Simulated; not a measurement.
# CsRe: a trial structure relaxed, part 2 of 4

The task: take a trial cell of CsRe to zero force and stress.

DFT PBE, scalar-relativistic, plane waves, PAW.

## (3) A loose first relaxation

input.yaml

```yaml
crystal:
  lattice:
    - [3.68935397, 0.0, 0.0]
    - [-1.84467698, 3.19507426, 0.0]
    - [0.0, 0.0, 5.63144272]
  atoms:
    - { symbol: Cs, position: [0.0, 0.0, 0.5] }
    - { symbol: Re, position: [0.0, 0.0, 0.0] }
basis:
  ecutwfc: 420
kpoints:
  mp_grid: { grid: [6, 6, 4] }
hamiltonian:
  xc: pbe
scf:
  occupations: { method: gaussian, width: 0.1 }
  lower_state_search: "off"
output:
  forces: true
  stress: true
  eigenvalues: true
relax:
  adjacent_minimum: "off"
  f_tol: 0.04
  max_steps: 70
  cell: { stress_tol: 0.4 }
```

Command:

```sh
> dft run input.yaml --threads 1 --pin off --max-ram 2048MiB --backend cpu --events-out ev --progress --plain --runs-dir out
```

What it wrote:

```text
Warning: RAYON_NUM_THREADS=1 ignored (pool sized by the plan → 1); use --threads N
Engine: dft, aarch64-unknown-linux-gnu
Pseudopotentials: kind: paw
Pseudopotential: Cs, paw, valence charge 9, recommended cutoff 420 eV (normal), Cs.paw
Pseudopotential: Re, paw, valence charge 15, recommended cutoff 420 eV (normal), Re.paw
Functional definition: PBE
  parameter kappa = 0.804
  parameter beta = 0.06672455060314922
  exchange = pbe_x(kappa = kappa, mu = beta*pi^2/3)
  correlation = pbe_c(beta = beta)
Crystal: 2 atoms, lattice volume = 66.382 Å³
Basis set: ecut = 420 eV, 1303 PW (Γ), exchange–correlation on 50×50×80 points (8 copies of the dense FFT grid, shifted against one another)
Bands: 16, of which v1, the nominal top of the filled ones, is band 12 counted from 1 (11 counted from 0)
Symmetry: 24 space group operations
Space group: P6/mmm (ITA 191), of the structure as read, at distance tolerance 4.0e-5 Å
k-points: 21 of 144
Non-local potential: Cs, projectors of the file, l = 0: 3, l = 1: 2, l = 2: 2, l = 3: 2
Non-local potential: Re, projectors of the file, l = 0: 3, l = 1: 2, l = 2: 2, l = 3: 1
PAW form: soft (Blöchl's): semilocal exchange-correlation on the pseudo side does not see the compensation charge
PAW one-centre angular grid: Cs, 194 points (default); XC on 64 Gauss nodes
PAW one-centre angular grid: Re, 590 points (default); XC on 64 Gauss nodes
Initial density: superposition of atomic densities (neutral atoms: chi_scale 0, normalization atom), corrected by the library's trained network
Initial wavefunctions: pseudopotential atomic-orbital guess
Functional: x = pbe(κ = 0.804, μ = 0.2195149727645171), c = pbe(β = 0.06672455060314922)
SCF iter   1: F=—  HF=-16532.659389 eV  |F-HF|=—  |Δ(HF+E_count)|=         —  Δρ=3.57e-2  dr2=1.69e0  ethr=1.77e-3  ⟨swp⟩=5.4  Hψ=1762  notcnv=0
preconditioner: auto → Kerker (q_TF=auto, 2.303 Å⁻¹)  [metal: Δε(μ)=0.011 eV  Ē_g=6.832 eV  σ=0.100 eV  W_gap=0.06  n_scr=22 (ndim 8)  ℏωp=17.1 eV  f_vac=0.000  D(μ)=8.38/eV (n_scr^D=122)]
SCF iter   2: F=—  HF=-16532.397610 eV  |F-HF|=—  |Δ(HF+E_count)|=   2.62e-1  Δρ=8.69e-3  dr2=1.32e-1  ethr=1.77e-3  ⟨swp⟩=2.0  Hψ=622  notcnv=0  defer=1
SCF iter   3: F=—  HF=-16532.377674 eV  |F-HF|=—  |Δ(HF+E_count)|=   1.99e-2  Δρ=4.23e-3  dr2=3.27e-2  ethr=5.51e-4  ⟨swp⟩=1.3  Hψ=343  notcnv=0
SCF iter   4: F=—  HF=-16532.366915 eV  |F-HF|=—  |Δ(HF+E_count)|=   1.08e-2  Δρ=1.56e-3  dr2=6.11e-3  ethr=1.36e-4  ⟨swp⟩=2.4  Hψ=499  notcnv=0
SCF iter   5: F=—  HF=-16532.365774 eV  |F-HF|=—  |Δ(HF+E_count)|=   1.14e-3  Δρ=9.50e-4  dr2=5.22e-4  ethr=2.54e-5  ⟨swp⟩=1.9  Hψ=393  notcnv=0
SCF iter   6: F=—  HF=-16532.365819 eV  |F-HF|=—  |Δ(HF+E_count)|=   4.47e-5  Δρ=1.97e-4  dr2=2.49e-5  ethr=2.17e-6  ⟨swp⟩=2.0  Hψ=415  notcnv=0
SCF iter   7: F=—  HF=-16532.365841 eV  |F-HF|=—  |Δ(HF+E_count)|=   2.22e-5  Δρ=1.42e-4  dr2=1.57e-5  ethr=1.04e-7  ⟨swp⟩=2.4  Hψ=550  notcnv=0
SCF iter   8: F=—  HF=-16532.365840 eV  |F-HF|=—  |Δ(HF+E_count)|=   1.48e-6  Δρ=5.35e-5  dr2=1.69e-6  ethr=6.53e-8  ⟨swp⟩=2.0  Hψ=398  notcnv=0
SCF iter   9: F=-16532.365840 eV  HF=-16532.365840 eV  |F-HF|=3.38e-8  |Δ(HF+E_count)|=   1.04e-7  Δρ=1.30e-5  dr2=7.08e-8  ethr=4.17e-10  ⟨swp⟩=3.2  Hψ=1387  notcnv=0
the search or the solves at the SCF's close seem to have found levels that the self-consistency loop had missed (the run counts 1). By its estimate they hold under 1e-12 electrons; where the run keeps them, the occupations were computed again with them
SCF 1 converged in 9 iterations: F = -16532.365840 eV  dr2 = 7.08e-8
relax step   1: F+E_penalty+E_count = -16532.36583982 eV  Δ(F+E_penalty+E_count) = +0.000e0 eV  max|allowed force component| = 1.541e-33 eV/Å  Δτ_max = 0.0000 Å  P = -7.550 GPa  Ω = 66.382 Å³  (9 SCF iters, dr2 threshold 1.00e-7 eV, accepted)
Crystal: 2 atoms, lattice volume = 60.586 Å³
Basis set: ecut = 420 eV, 1165 PW (Γ), exchange–correlation on 50×50×80 points (8 copies of the dense FFT grid, shifted against one another)
Initial density: handed on by an earlier stage of this run
Initial wavefunctions: those handed on with the density
iter 1 solved again at ethr=1.19e-3 eV; its pass at ethr=3.10e-3 eV (dr2=2.86e-1 eV) is discarded
SCF iter   1: F=—  HF=-16532.983661 eV  |F-HF|=—  |Δ(HF+E_count)|=         —  Δρ=1.80e-2  dr2=2.86e-1  ethr=1.19e-3  ⟨swp⟩=1.0  Hψ=2345  notcnv=0
preconditioner: auto → Kerker (q_TF=auto, 2.338 Å⁻¹)  [metal: Δε(μ)=0.039 eV  Ē_g=6.918 eV  σ=0.100 eV  W_gap=0.21  n_scr=10 (ndim 8)  ℏωp=17.8 eV  f_vac=0.000  D(μ)=6.96/eV (n_scr^D=98)]
SCF iter   2: F=—  HF=-16532.937777 eV  |F-HF|=—  |Δ(HF+E_count)|=   4.59e-2  Δρ=4.83e-3  dr2=2.02e-2  ethr=1.19e-3  ⟨swp⟩=2.0  Hψ=462  notcnv=0
SCF iter   3: F=—  HF=-16532.934749 eV  |F-HF|=—  |Δ(HF+E_count)|=   3.03e-3  Δρ=1.94e-3  dr2=5.04e-3  ethr=8.43e-5  ⟨swp⟩=1.4  Hψ=351  notcnv=0
SCF iter   4: F=—  HF=-16532.933400 eV  |F-HF|=—  |Δ(HF+E_count)|=   1.35e-3  Δρ=5.23e-4  dr2=5.60e-4  ethr=2.10e-5  ⟨swp⟩=2.1  Hψ=484  notcnv=0
SCF iter   5: F=—  HF=-16532.933306 eV  |F-HF|=—  |Δ(HF+E_count)|=   9.45e-5  Δρ=1.97e-4  dr2=2.36e-5  ethr=2.33e-6  ⟨swp⟩=2.3  Hψ=492  notcnv=0
SCF iter   6: F=—  HF=-16532.933324 eV  |F-HF|=—  |Δ(HF+E_count)|=   1.84e-5  Δρ=4.08e-5  dr2=6.75e-7  ethr=9.84e-8  ⟨swp⟩=2.1  Hψ=491  notcnv=0
SCF iter   7: F=-16532.933325 eV  HF=-16532.933325 eV  |F-HF|=1.77e-8  |Δ(HF+E_count)|=   3.31e-7  Δρ=1.83e-5  dr2=1.03e-7  ethr=8.33e-10  ⟨swp⟩=5.1  Hψ=1541  notcnv=0
SCF 2 converged in 7 iterations: F = -16532.933325 eV  dr2 = 1.03e-7
relax step   2: F+E_penalty+E_count = -16532.93332463 eV  Δ(F+E_penalty+E_count) = -5.675e-1 eV  max|allowed force component| = 3.081e-33 eV/Å  Δτ_max = 0.0000 Å  P = -7.579 GPa  Ω = 60.586 Å³  energy of the carried Pulay correction = +1.061e-3 eV  (7 SCF iters, dr2 threshold 2.00e-7 eV, accepted)
Crystal: 2 atoms, lattice volume = 55.429 Å³
Basis set: ecut = 420 eV, 1111 PW (Γ), exchange–correlation on 50×50×80 points (8 copies of the dense FFT grid, shifted against one another)
iter 1 solved again at ethr=1.39e-3 eV; its pass at ethr=3.10e-3 eV (dr2=3.35e-1 eV) is discarded
SCF iter   1: F=—  HF=-16533.569766 eV  |F-HF|=—  |Δ(HF+E_count)|=         —  Δρ=1.78e-2  dr2=3.34e-1  ethr=1.39e-3  ⟨swp⟩=1.0  Hψ=2301  notcnv=0
preconditioner: auto → Kerker (q_TF=auto, 2.373 Å⁻¹)  [metal: Δε(μ)=0.010 eV  Ē_g=7.238 eV  σ=0.100 eV  W_gap=0.05  n_scr=10 (ndim 8)  ℏωp=18.7 eV  f_vac=0.000  D(μ)=4.01/eV (n_scr^D=36)]
SCF iter   2: F=—  HF=-16533.517077 eV  |F-HF|=—  |Δ(HF+E_count)|=   5.27e-2  Δρ=6.05e-3  dr2=4.33e-2  ethr=1.39e-3  ⟨swp⟩=2.0  Hψ=449  notcnv=0
SCF iter   3: F=—  HF=-16533.510262 eV  |F-HF|=—  |Δ(HF+E_count)|=   6.82e-3  Δρ=2.10e-3  dr2=8.53e-3  ethr=1.80e-4  ⟨swp⟩=1.3  Hψ=385  notcnv=0
SCF iter   4: F=—  HF=-16533.507710 eV  |F-HF|=—  |Δ(HF+E_count)|=   2.55e-3  Δρ=6.96e-4  dr2=9.49e-4  ethr=3.55e-5  ⟨swp⟩=2.3  Hψ=485  notcnv=0
SCF iter   5: F=—  HF=-16533.507510 eV  |F-HF|=—  |Δ(HF+E_count)|=   2.00e-4  Δρ=4.07e-4  dr2=6.29e-5  ethr=3.96e-6  ⟨swp⟩=2.3  Hψ=479  notcnv=0
SCF iter   6: F=—  HF=-16533.507522 eV  |F-HF|=—  |Δ(HF+E_count)|=   1.25e-5  Δρ=6.87e-5  dr2=2.37e-6  ethr=2.62e-7  ⟨swp⟩=2.3  Hψ=554  notcnv=0
SCF iter   7: F=-16533.507524 eV  HF=-16533.507524 eV  |F-HF|=1.38e-8  |Δ(HF+E_count)|=   1.52e-6  Δρ=1.50e-5  dr2=8.95e-8  ethr=8.33e-10  ⟨swp⟩=3.7  Hψ=1564  notcnv=0
SCF 3 converged in 7 iterations: F = -16533.507524 eV  dr2 = 8.95e-8
relax step   3: F+E_penalty+E_count = -16533.50752379 eV  Δ(F+E_penalty+E_count) = -5.742e-1 eV  max|allowed force component| = 9.244e-33 eV/Å  Δτ_max = 0.0000 Å  P = -6.401 GPa  Ω = 55.429 Å³  energy of the carried Pulay correction = +2.096e-3 eV  (7 SCF iters, dr2 threshold 2.00e-7 eV, accepted)
Crystal: 2 atoms, lattice volume = 50.747 Å³
Basis set: ecut = 420 eV, 991 PW (Γ), exchange–correlation on 50×50×80 points (8 copies of the dense FFT grid, shifted against one another)
iter 1 solved again at ethr=2.33e-3 eV; its pass at ethr=3.10e-3 eV (dr2=5.60e-1 eV) is discarded
SCF iter   1: F=—  HF=-16533.997375 eV  |F-HF|=—  |Δ(HF+E_count)|=         —  Δρ=1.80e-2  dr2=5.58e-1  ethr=2.33e-3  ⟨swp⟩=1.0  Hψ=2368  notcnv=0
preconditioner: auto → Kerker (q_TF=auto, 2.408 Å⁻¹)  [metal: Δε(μ)=0.036 eV  Ē_g=7.517 eV  σ=0.100 eV  W_gap=0.20  n_scr=10 (ndim 8)  ℏωp=19.5 eV  f_vac=0.000  D(μ)=3.28/eV (n_scr^D=36)]
SCF iter   2: F=—  HF=-16533.929142 eV  |F-HF|=—  |Δ(HF+E_count)|=   6.82e-2  Δρ=4.75e-3  dr2=3.95e-2  ethr=2.33e-3  ⟨swp⟩=2.0  Hψ=463  notcnv=0
preconditioner: auto → none  [insulator: Δε(μ)=0.144 eV  Ē_g=7.441 eV  σ=0.100 eV  W_gap=0.56  n_scr=10 (ndim 8)  ℏωp=19.5 eV  f_vac=0.000  D(μ)=3.01/eV (n_scr^D=36)  ε∞_Penn≈7.9]
SCF iter   3: F=—  HF=-16533.919413 eV  |F-HF|=—  |Δ(HF+E_count)|=   9.73e-3  Δρ=1.56e-3  dr2=2.06e-3  ethr=1.65e-4  ⟨swp⟩=2.1  Hψ=485  notcnv=0
SCF iter   4: F=—  HF=-16533.918961 eV  |F-HF|=—  |Δ(HF+E_count)|=   4.52e-4  Δρ=6.74e-4  dr2=3.45e-4  ethr=8.59e-6  ⟨swp⟩=2.2  Hψ=498  notcnv=0
SCF iter   5: F=—  HF=-16533.918910 eV  |F-HF|=—  |Δ(HF+E_count)|=   5.10e-5  Δρ=1.46e-4  dr2=6.38e-6  ethr=1.44e-6  ⟨swp⟩=2.0  Hψ=404  notcnv=0
SCF iter   6: F=—  HF=-16533.918925 eV  |F-HF|=—  |Δ(HF+E_count)|=   1.51e-5  Δρ=3.33e-5  dr2=1.10e-6  ethr=2.66e-8  ⟨swp⟩=2.4  Hψ=534  notcnv=0
SCF iter   7: F=-16533.918925 eV  HF=-16533.918925 eV  |F-HF|=6.17e-9  |Δ(HF+E_count)|=   2.83e-7  Δρ=4.39e-6  dr2=1.08e-8  ethr=8.33e-10  ⟨swp⟩=5.1  Hψ=1550  notcnv=0
SCF 4 converged in 7 iterations: F = -16533.918925 eV  dr2 = 1.08e-8
relax step   4: F+E_penalty+E_count = -16533.91892516 eV  Δ(F+E_penalty+E_count) = -4.114e-1 eV  max|allowed force component| = 2.465e-32 eV/Å  Δτ_max = 0.0000 Å  P = -2.429 GPa  Ω = 50.747 Å³  energy of the carried Pulay correction = +3.121e-3 eV  (7 SCF iters, dr2 threshold 2.00e-7 eV, accepted)
Crystal: 2 atoms, lattice volume = 48.125 Å³
Basis set: ecut = 420 eV, 933 PW (Γ), exchange–correlation on 50×50×80 points (8 copies of the dense FFT grid, shifted against one another)
iter 1 solved again at ethr=2.78e-3 eV; its pass at ethr=3.10e-3 eV (dr2=6.67e-1 eV) is discarded
SCF iter   1: F=—  HF=-16534.018846 eV  |F-HF|=—  |Δ(HF+E_count)|=         —  Δρ=1.81e-2  dr2=6.67e-1  ethr=2.78e-3  ⟨swp⟩=1.0  Hψ=2309  notcnv=0
preconditioner: auto → Kerker (q_TF=auto, 2.430 Å⁻¹)  [metal: Δε(μ)=0.042 eV  Ē_g=7.675 eV  σ=0.100 eV  W_gap=0.23  n_scr=10 (ndim 8)  ℏωp=20.0 eV  f_vac=0.000  D(μ)=4.16/eV (n_scr^D=48)]
SCF iter   2: F=—  HF=-16533.953830 eV  |F-HF|=—  |Δ(HF+E_count)|=   6.50e-2  Δρ=3.82e-3  dr2=1.62e-2  ethr=2.78e-3  ⟨swp⟩=2.0  Hψ=411  notcnv=0
SCF iter   3: F=—  HF=-16533.951369 eV  |F-HF|=—  |Δ(HF+E_count)|=   2.46e-3  Δρ=2.22e-3  dr2=9.35e-3  ethr=6.74e-5  ⟨swp⟩=1.1  Hψ=422  notcnv=0
SCF iter   4: F=—  HF=-16533.948807 eV  |F-HF|=—  |Δ(HF+E_count)|=   2.56e-3  Δρ=7.09e-4  dr2=1.08e-3  ethr=3.90e-5  ⟨swp⟩=2.5  Hψ=503  notcnv=0
SCF iter   5: F=—  HF=-16533.948562 eV  |F-HF|=—  |Δ(HF+E_count)|=   2.45e-4  Δρ=1.51e-4  dr2=1.16e-5  ethr=4.52e-6  ⟨swp⟩=1.9  Hψ=435  notcnv=0
SCF iter   6: F=—  HF=-16533.948562 eV  |F-HF|=—  |Δ(HF+E_count)|=   1.17e-7  Δρ=4.94e-5  dr2=3.57e-6  ethr=4.82e-8  ⟨swp⟩=2.1  Hψ=489  notcnv=0
SCF iter   7: F=—  HF=-16533.948562 eV  |F-HF|=—  |Δ(HF+E_count)|=   2.23e-7  Δρ=1.30e-5  dr2=2.46e-7  ethr=1.49e-8  ⟨swp⟩=1.3  Hψ=342  notcnv=0
SCF iter   8: F=-16533.948561 eV  HF=-16533.948561 eV  |F-HF|=2.98e-10  |Δ(HF+E_count)|=   3.99e-8  Δρ=2.01e-6  dr2=2.54e-9  ethr=8.33e-10  ⟨swp⟩=4.7  Hψ=1194  notcnv=0
SCF 5 converged in 8 iterations: F = -16533.948561 eV  dr2 = 2.54e-9
relax step   5: F+E_penalty+E_count = -16533.94856149 eV  Δ(F+E_penalty+E_count) = -2.964e-2 eV  max|allowed force component| = 9.039e-32 eV/Å  Δτ_max = 0.0000 Å  P = +3.173 GPa  Ω = 48.125 Å³  energy of the carried Pulay correction = +3.747e-3 eV  (8 SCF iters, dr2 threshold 2.00e-7 eV, accepted)
Crystal: 2 atoms, lattice volume = 49.836 Å³
Basis set: ecut = 420 eV, 981 PW (Γ), exchange–correlation on 50×50×80 points (8 copies of the dense FFT grid, shifted against one another)
iter 1 solved again at ethr=1.85e-4 eV; its pass at ethr=3.10e-3 eV (dr2=4.44e-2 eV) is discarded
SCF iter   1: F=—  HF=-16533.983672 eV  |F-HF|=—  |Δ(HF+E_count)|=         —  Δρ=5.01e-3  dr2=4.74e-2  ethr=1.85e-4  ⟨swp⟩=1.6  Hψ=2159  notcnv=0
preconditioner: auto → Kerker (q_TF=auto, 2.415 Å⁻¹)  [metal: Δε(μ)=0.039 eV  Ē_g=7.479 eV  σ=0.100 eV  W_gap=0.21  n_scr=10 (ndim 8)  ℏωp=19.7 eV  f_vac=0.000  D(μ)=3.56/eV (n_scr^D=36)]
SCF iter   2: F=—  HF=-16533.976596 eV  |F-HF|=—  |Δ(HF+E_count)|=   7.08e-3  Δρ=1.98e-3  dr2=1.03e-2  ethr=1.85e-4  ⟨swp⟩=1.6  Hψ=352  notcnv=0
SCF iter   3: F=—  HF=-16533.974697 eV  |F-HF|=—  |Δ(HF+E_count)|=   1.90e-3  Δρ=9.01e-4  dr2=2.02e-3  ethr=4.28e-5  ⟨swp⟩=1.6  Hψ=350  notcnv=0
SCF iter   4: F=—  HF=-16533.974070 eV  |F-HF|=—  |Δ(HF+E_count)|=   6.26e-4  Δρ=2.85e-4  dr2=8.86e-5  ethr=8.43e-6  ⟨swp⟩=2.1  Hψ=479  notcnv=0
SCF iter   5: F=—  HF=-16533.974058 eV  |F-HF|=—  |Δ(HF+E_count)|=   1.27e-5  Δρ=7.60e-5  dr2=3.28e-6  ethr=3.69e-7  ⟨swp⟩=1.7  Hψ=505  notcnv=0
SCF iter   6: F=—  HF=-16533.974058 eV  |F-HF|=—  |Δ(HF+E_count)|=   1.65e-7  Δρ=2.00e-5  dr2=2.20e-7  ethr=1.37e-8  ⟨swp⟩=2.1  Hψ=497  notcnv=0
SCF iter   7: F=-16533.974058 eV  HF=-16533.974058 eV  |F-HF|=2.08e-9  |Δ(HF+E_count)|=   4.71e-8  Δρ=3.80e-6  dr2=7.24e-9  ethr=8.33e-10  ⟨swp⟩=5.1  Hψ=1462  notcnv=0
SCF 6 converged in 7 iterations: F = -16533.974058 eV  dr2 = 7.24e-9
relax step   6: F+E_penalty+E_count = -16533.97405775 eV  Δ(F+E_penalty+E_count) = -2.550e-2 eV  max|allowed force component| = 1.253e-31 eV/Å  Δτ_max = 0.0000 Å  P = -0.364 GPa  Ω = 49.836 Å³  energy of the carried Pulay correction = +3.357e-3 eV  (7 SCF iters, dr2 threshold 2.00e-7 eV, accepted)
Crystal: 2 atoms, lattice volume = 49.563 Å³
iter 1 solved again at ethr=6.48e-7 eV; its pass at ethr=3.10e-3 eV (dr2=1.56e-4 eV) is discarded
SCF iter   1: F=—  HF=-16533.974565 eV  |F-HF|=—  |Δ(HF+E_count)|=         —  Δρ=3.82e-4  dr2=1.67e-4  ethr=6.48e-7  ⟨swp⟩=2.3  Hψ=2090  notcnv=0
preconditioner: auto → Kerker (q_TF=auto, 2.418 Å⁻¹)  [metal: Δε(μ)=0.056 eV  Ē_g=7.524 eV  σ=0.100 eV  W_gap=0.30  n_scr=10 (ndim 8)  ℏωp=19.7 eV  f_vac=0.000  D(μ)=3.15/eV (n_scr^D=36)]
SCF iter   2: F=—  HF=-16533.974541 eV  |F-HF|=—  |Δ(HF+E_count)|=   2.37e-5  Δρ=1.69e-4  dr2=2.72e-5  ethr=6.48e-7  ⟨swp⟩=1.6  Hψ=358  notcnv=0
SCF iter   3: F=—  HF=-16533.974537 eV  |F-HF|=—  |Δ(HF+E_count)|=   4.69e-6  Δρ=5.73e-5  dr2=3.66e-6  ethr=1.13e-7  ⟨swp⟩=1.2  Hψ=341  notcnv=0
SCF iter   4: F=—  HF=-16533.974536 eV  |F-HF|=—  |Δ(HF+E_count)|=   8.25e-7  Δρ=1.26e-5  dr2=2.63e-7  ethr=1.53e-8  ⟨swp⟩=2.0  Hψ=456  notcnv=0
SCF iter   5: F=-16533.974536 eV  HF=-16533.974536 eV  |F-HF|=1.80e-8  |Δ(HF+E_count)|=   6.64e-8  Δρ=4.37e-6  dr2=2.32e-8  ethr=8.33e-10  ⟨swp⟩=4.1  Hψ=1122  notcnv=0
SCF 7 converged in 5 iterations: F = -16533.974536 eV  dr2 = 2.32e-8
relax step   7: F+E_penalty+E_count = -16533.97453580 eV  Δ(F+E_penalty+E_count) = -4.780e-4 eV  max|allowed force component| = 1.130e-32 eV/Å  Δτ_max = 0.0000 Å  P = -0.016 GPa  Ω = 49.563 Å³  energy of the carried Pulay correction = +3.414e-3 eV  (5 SCF iters, dr2 threshold 2.00e-7 eV, accepted)
Basis set: ecut = 420 eV, 981 PW (Γ), exchange–correlation on 48×48×90 points (8 copies of the dense FFT grid, shifted against one another)
Initial wavefunctions: pseudopotential atomic-orbital guess (no wavefunctions were taken with the density)
iter 1 solved again at ethr=1.01e-6 eV; its pass at ethr=3.10e-3 eV (dr2=2.42e-4 eV) is discarded
SCF iter   1: F=—  HF=-16533.972684 eV  |F-HF|=—  |Δ(HF+E_count)|=         —  Δρ=4.43e-4  dr2=1.14e-5  ethr=1.01e-6  ⟨swp⟩=2.6  Hψ=2563  notcnv=0
preconditioner: auto → Kerker (q_TF=auto, 2.418 Å⁻¹)  [metal: Δε(μ)=0.054 eV  Ē_g=7.523 eV  σ=0.100 eV  W_gap=0.29  n_scr=10 (ndim 8)  ℏωp=19.7 eV  f_vac=0.000  D(μ)=3.19/eV (n_scr^D=36)]
SCF iter   2: F=—  HF=-16533.972688 eV  |F-HF|=—  |Δ(HF+E_count)|=   4.65e-6  Δρ=2.26e-4  dr2=2.84e-6  ethr=4.76e-8  ⟨swp⟩=2.1  Hψ=540  notcnv=0
SCF iter   3: F=—  HF=-16533.972696 eV  |F-HF|=—  |Δ(HF+E_count)|=   7.47e-6  Δρ=1.16e-5  dr2=1.58e-8  ethr=1.18e-8  ⟨swp⟩=2.0  Hψ=564  notcnv=0
SCF iter   4: F=—  HF=-16533.972687 eV  |F-HF|=—  |Δ(HF+E_count)|=   8.42e-6  Δρ=1.51e-6  dr2=9.55e-10  ethr=5.33e-12  ⟨swp⟩=5.1  Hψ=1233  notcnv=0
SCF iter   5: F=-16533.972687 eV  HF=-16533.972687 eV  |F-HF|=2.73e-10  |Δ(HF+E_count)|=  1.09e-10  Δρ=3.69e-7  dr2=3.16e-10  ethr=3.98e-12  ⟨swp⟩=2.4  Hψ=1065  notcnv=0
SCF 8 converged in 5 iterations: F = -16533.972687 eV  dr2 = 3.16e-10
relax step   8: F+E_penalty+E_count = -16533.97268749 eV  Δ(F+E_penalty+E_count) = +1.848e-3 eV  max|allowed force component| = 1.315e-31 eV/Å  Δτ_max = 0.0000 Å  P = -0.027 GPa  Ω = 49.563 Å³  stress off target by 3.18e-2 GPa  SCF on the basis re-selected at this cell (its energy is not comparable with the rows above)  (5 SCF iters)
basis re-selected at this cell: Δ(F+E_penalty+E_count) = +1.848e-3 eV, ΔP = -0.011 GPa vs the last step (what re-selecting the basis moved, of the pressure what is left beyond the Pulay correction that the steps carried, after the strain that the cell walked since its last selection, with what the two solves' SCF thresholds leave and, on support functions, any second-order correction that the steps lacked; it is no measure of the basis error at this ecutwfc). The dense FFT grid was sized anew with the basis: this SCF ran on 24×24×45 points, the steps before it on 25×25×40, so part of this shift can come from that change (see relax.cell in the input reference). This SCF's stress stands 3.18e-2 GPa from its target on what of the cell is left free (relax.cell.stress_tol is 4.00e-1 GPa) and its largest allowed force component is 1.31e-31 eV/Å (relax.f_tol is 4.00e-2 eV/Å): within both
SCF converged after 5 iterations
Free energy (F): -16533.972687 eV
Harris-Foulkes:  -16533.972687 eV  (|F-HF|=2.73e-10)
Internal energy: -16533.956700 eV  (E = F + TS)
E sigma→0 (E₀):  -16533.964694 eV
Entropy (-TS):   -0.015988 eV (-7.994 meV/atom)
Fermi energy:    14.067502 eV
--- Per-component energies (eV) ---
  E_band       = -192.839762
  E_kinetic    = 679.464998
  E_local      = -1504.260532  (includes V_loc(G=0)·N_el)
  E_nonlocal   = 83.074749
  E_hartree    = 570.579285
  E_xc         = -576.018501
  E_vxc        = -428.016838  (∫ρ·V_xc dr)
  E_paw        = -13726.305682  (= ΣΔE_a)
  E_vpaw       = -164.261034  (= ΣTr[D̂ρ^β])
  E_aug_tail   = -0.000077  (compensation charges beyond the density's cutoff)
  E_ewald      = -2060.490940
  E_smearing   = -0.015988  (= −TS)
  E_closure    = 0.000000  (closes the sum)
  Σ components = -16533.972687   (vs F -16533.972687, Δ=0.00e0)
--- Forces (eV/Å), atoms counted from 1 ---
  atom   1  Cs     0.00000000     0.00000000     0.00000000
  atom   2  Re    -0.00000000    -0.00000000     0.00000000
  max |Σ_I F_I| component: 2.63e-31 eV/Å
--- Stress (GPa, compression-positive) ---
       -0.031833       0.000000      -0.000000
        0.000000      -0.031833      -0.000000
       -0.000000      -0.000000      -0.018635
  P = ⅓ Tr σ = -0.0274 GPa (-0.274 kbar)
--- Band table (eV; the first three rows and the last of 21) ---
  k-point 0: bands = ["-65.6947", "-27.5212", "-27.3560", "-27.3560", "-10.7230", "2.7505", "7.3121", "7.3121", "8.3330", "12.0066", "13.5688", "13.5688", "15.1638", "15.1638", "17.4636", "17.4812"]
  k-point 1: bands = ["-65.6947", "-27.5212", "-27.3560", "-27.3560", "-10.7143", "2.5447", "7.3046", "7.3046", "8.7349", "12.4805", "13.5715", "13.5715", "15.2248", "15.2248", "16.2883", "17.3903"]
  k-point 2: bands = ["-65.6947", "-27.5213", "-27.3560", "-27.3560", "-10.7056", "2.3594", "7.2972", "7.2972", "9.0936", "13.5743", "13.5743", "13.8583", "14.3512", "15.2873", "15.2873", "17.1788"]
  k-point 20: bands = ["-65.6772", "-27.5511", "-27.5511", "-27.4807", "-8.4433", "1.7218", "1.7218", "4.4945", "12.5875", "12.5875", "12.9723", "12.9723", "15.0837", "16.4182", "16.4182", "19.1561"]
--- Relaxed structure (7 steps of the walk, 7 accepted, 1 SCFs on fresh bases) ---
  F+E_penalty+E_count = -16533.97268749 eV   max|allowed force component| = 1.315e-31 eV/Å   (the final SCF, on the basis selected at the relaxed cell)
  cell:  # Å, volume = 49.5634 Å³
    - [3.0781517264235694, -2.408513579984703e-9, -4.972189512838699e-27]
    - [-1.5390758611259507, 2.6657575929899955, 5.50324817569061e-18]
    - [-2.3158834466259123e-33, 9.699689062537538e-18, 6.040181754742591]
  atoms:
    - { symbol: Cs, position: [-1.925929944387236e-34, 0.0, 0.49999999999999994] }
    - { symbol: Re, position: [-2.7188730643857325e-37, -2.4564197145874677e-46, -2.7979034521794524e-80] }
```

Wall time 13 s (1 thread of Arm Neoverse V1, shared host); peak memory 0.33 GiB.

The steps of the relaxation:

```csv
step,energy from step 1 (eV/cell),largest force component (eV/Å),pressure (GPa),volume (Å³)
1,0.0000,0.0000,-7.55,66.38
2,-0.5675,0.0000,-7.58,60.59
3,-1.1417,0.0000,-6.40,55.43
4,-1.5531,0.0000,-2.43,50.75
5,-1.5827,0.0000,3.17,48.12
6,-1.6082,0.0000,-0.36,49.84
7,-1.6087,0.0000,-0.02,49.56
8,-1.6068,0.0000,-0.03,49.56
```

Step 1 is the start. Step 8 repeats the geometry before it on a plane-wave basis chosen anew for that cell, so its energy need not be comparable with the rows above.

|  | before | after | change |
| --- | --- | --- | --- |
| a (Å) | 3.689 | 3.078 | -16.6 % |
| b (Å) | 3.689 | 3.078 | -16.6 % |
| c (Å) | 5.631 | 6.040 | +7.3 % |
| volume (Å³/atom) | 33.19 | 24.78 | -25.3 % |
| shortest distance (Å) | 2.816 | 3.020 | +7.3 % |
| space group (0.01 Å) | P6/mmm | P6/mmm | same |

Forces and stress were held to the start's 24 operations: a distortion of lower symmetry was not tested.

(Part 2 of 4 ends here.)
